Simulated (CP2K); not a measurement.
**GFN1-xTB run of C2H5AlSSi (SMILES C#[C][AlH][S][SiH3])**

Aim: the vertical ionisation energy of C2H5AlSSi at GFN1-xTB, from 2 runs. 

The calculation is run with CP2K 2026.2.

3 further runs of the same task are left out: 3 set aside as unsound or not needed.

## Step 1: The molecule

The species is C2H5AlSSi (10 atoms), meant as a singlet with charge 0. As SMILES, `C#[C][AlH][S][SiH3]`. Geometry: a GFN2-xTB relaxation, a rough one for these elements and not checked as a minimum. This is one conformer, not always the lowest.

Bond lengths: C1–C2 1.212 Å, C2–Al3 1.941 Å, Al3–S4 2.191 Å, S4–Si5 2.159 Å, C1–H6 1.056 Å, Al3–H7 1.536 Å, Si5–H8 1.460 Å, Si5–H9 1.460 Å, Si5–H10 1.453 Å. Some angles: C1–C2–Al3 178.2°, C2–Al3–S4 122.3°, Al3–S4–Si5 103.3°, C2–C1–H6 179.1°, C2–Al3–H7 121.4°, S4–Al3–H7 116.2°, S4–Si5–H8 109.5°, S4–Si5–H9 109.6°, S4–Si5–H10 102.3°, H8–Si5–H9 109.9°.

## Step 2: A single-point energy at GFN1-xTB

Contents of molecule.xyz:

```xyz
10

C      0.146870    -3.248930     0.228330
C      0.072140    -2.131470     0.692160
Al    -0.003240    -0.323300     1.395020
S      1.198980     1.308280     0.563510
Si    -0.006430     2.028550    -1.077040
H      0.202760    -4.227320    -0.163930
H     -0.911180     0.038080     2.579700
H     -0.216970     0.949040    -2.036950
H     -1.292530     2.500460    -0.570780
H      0.809610     3.106600    -1.610020
```

Contents of job.inp:

```
&GLOBAL
  PROJECT job
  RUN_TYPE ENERGY
  PRINT_LEVEL MEDIUM
&END GLOBAL

&FORCE_EVAL
  METHOD QUICKSTEP
  &DFT
    &QS
      METHOD XTB
      EPS_DEFAULT 1.0E-10
      &XTB
        GFN_TYPE 1
        CHECK_ATOMIC_CHARGES F
      &END XTB
    &END QS
    &POISSON
      PERIODIC NONE
      POISSON_SOLVER ANALYTIC
    &END POISSON
    ! self-consistent field
    &SCF
      SCF_GUESS ATOMIC
      EPS_SCF 1.0E-07
      MAX_SCF 50
      &OT
        MINIMIZER DIIS
        PRECONDITIONER FULL_ALL
      &END OT
      &OUTER_SCF
        EPS_SCF 1.0E-07
        MAX_SCF 8
      &END OUTER_SCF
    &END SCF
    ! extra output
    &PRINT
      &MOMENTS
        PERIODIC F
        REFERENCE COM
        MAX_MOMENT 1
      &END MOMENTS
      &MO_CUBES
        NLUMO 5
        NHOMO -1
        WRITE_CUBE F
      &END MO_CUBES
      &HIRSHFELD OFF
      &END HIRSHFELD
    &END PRINT
  &END DFT
  &SUBSYS
    &CELL
      ABC 10.5 15.3 12.6
      PERIODIC NONE
    &END CELL
    &TOPOLOGY
      COORD_FILE_NAME molecule.xyz
      COORD_FILE_FORMAT XYZ
      &CENTER_COORDINATES
      &END CENTER_COORDINATES
    &END TOPOLOGY
  &END SUBSYS
&END FORCE_EVAL
```

Launch:

```sh
OMP_NUM_THREADS=1 cp2k.psmp -i job.inp > job.out 2>&1
```

What it wrote:

```text
CP2K| version string:                                       CP2K version 2026.2
[...]
 GLOBAL| Method name                                                        CP2K
[...]
 GLOBAL| Run type                                                         ENERGY
[...]
                             - Atoms:                                         10
[...]
                             - Spherical basis functions:                     45
[...]
 Number of electrons:                                                         26
[...]
     1 OT DIIS     0.15E+00    0.0     0.04900374       -13.7311960046 -1.37E+01
[...]
    13 OT DIIS     0.15E+00    0.0     0.00000007       -13.7793790177 -1.28E-12
  *** SCF run converged in    13 steps ***
[...]
 TB_DIPOLE| Moment [Debye]         -0.45211371      -0.27346973      -0.21988331
 TB_DIPOLE| Derivative [a.u.]       0.00000000       0.00000000       0.00000000
[...]
 ENERGY| Total FORCE_EVAL ( QS ) energy [hartree]            -13.779379017690534
[...]
```

It took 0.68 s on 1 thread of Arm Neoverse N1, shared host; peak memory 0.15 GiB.

## Step 3: The doublet cation

molecule.xyz is that of step 2.

Changes to job.inp since step 2:

```diff
@@ -9,2 +9,5 @@
   &DFT
+    CHARGE 1
+    MULTIPLICITY 2
+    LSD T
     &QS
@@ -21,3 +24,2 @@
     &END POISSON
-    ! self-consistent field
     &SCF
@@ -25,3 +27,3 @@
       EPS_SCF 1.0E-07
-      MAX_SCF 50
+      MAX_SCF 40
       &OT
@@ -32,6 +34,5 @@
         EPS_SCF 1.0E-07
-        MAX_SCF 8
+        MAX_SCF 5
       &END OUTER_SCF
     &END SCF
-    ! extra output
     &PRINT
```

Launch:

```sh
OMP_NUM_THREADS=1 cp2k.psmp -i job.inp > job.out 2>&1
```

What it wrote:

```text
CP2K| version string:                                       CP2K version 2026.2
[...]
 GLOBAL| Method name                                                        CP2K
[...]
 GLOBAL| Run type                                                         ENERGY
[...]
                             - Atoms:                                         10
[...]
                             - Spherical basis functions:                     45
[...]
 Number of electrons:                                                         13
[...]
     1 OT DIIS     0.15E+00    0.0     0.02018762       -13.2180699427 -1.32E+01
[...]
    11 OT DIIS     0.15E+00    0.0     0.00000009       -13.2546998763 -1.35E-11
  *** SCF run converged in    11 steps ***
[...]
 TB_DIPOLE| Moment [Debye]         -1.99865273      -0.19318145      -0.32349104
 TB_DIPOLE| Derivative [a.u.]       0.00000000       0.00000000       0.00000000
[...]
 ENERGY| Total FORCE_EVAL ( QS ) energy [hartree]            -13.254699876349386
[...]
```

It took 1.6 s on 1 thread of Arm Neoverse N1, shared host; peak memory 0.15 GiB.

## Step 4: What came out

At GFN1-xTB:

| quantity | value |
| --- | --- |
| singlet C2H5AlSSi: total energy | -13.77938 Eh |
| singlet C2H5AlSSi: dipole moment (from atomic charges alone) | 0.57 D |
| singlet C2H5AlSSi: HOMO energy | -11.48 eV |
| singlet C2H5AlSSi: dispersion energy | -10.30 kJ/mol |
| doublet cation: total energy | -13.25470 Eh |
| doublet cation: HOMO energy (highest over α and β) | -16.90 eV |
| doublet cation: dispersion energy | -10.30 kJ/mol |
| vertical ionisation energy (to the doublet cation) | 14.277 eV |

What this shows: The vertical ionisation energy comes to 14.28 eV (1378 kJ/mol). xTB total energies overstate such differences by several eV unless an empirical shift is taken off; none is applied here. The dipole (singlet C2H5AlSSi) comes from point charges on the atoms alone, without atomic dipoles, so it is partial.
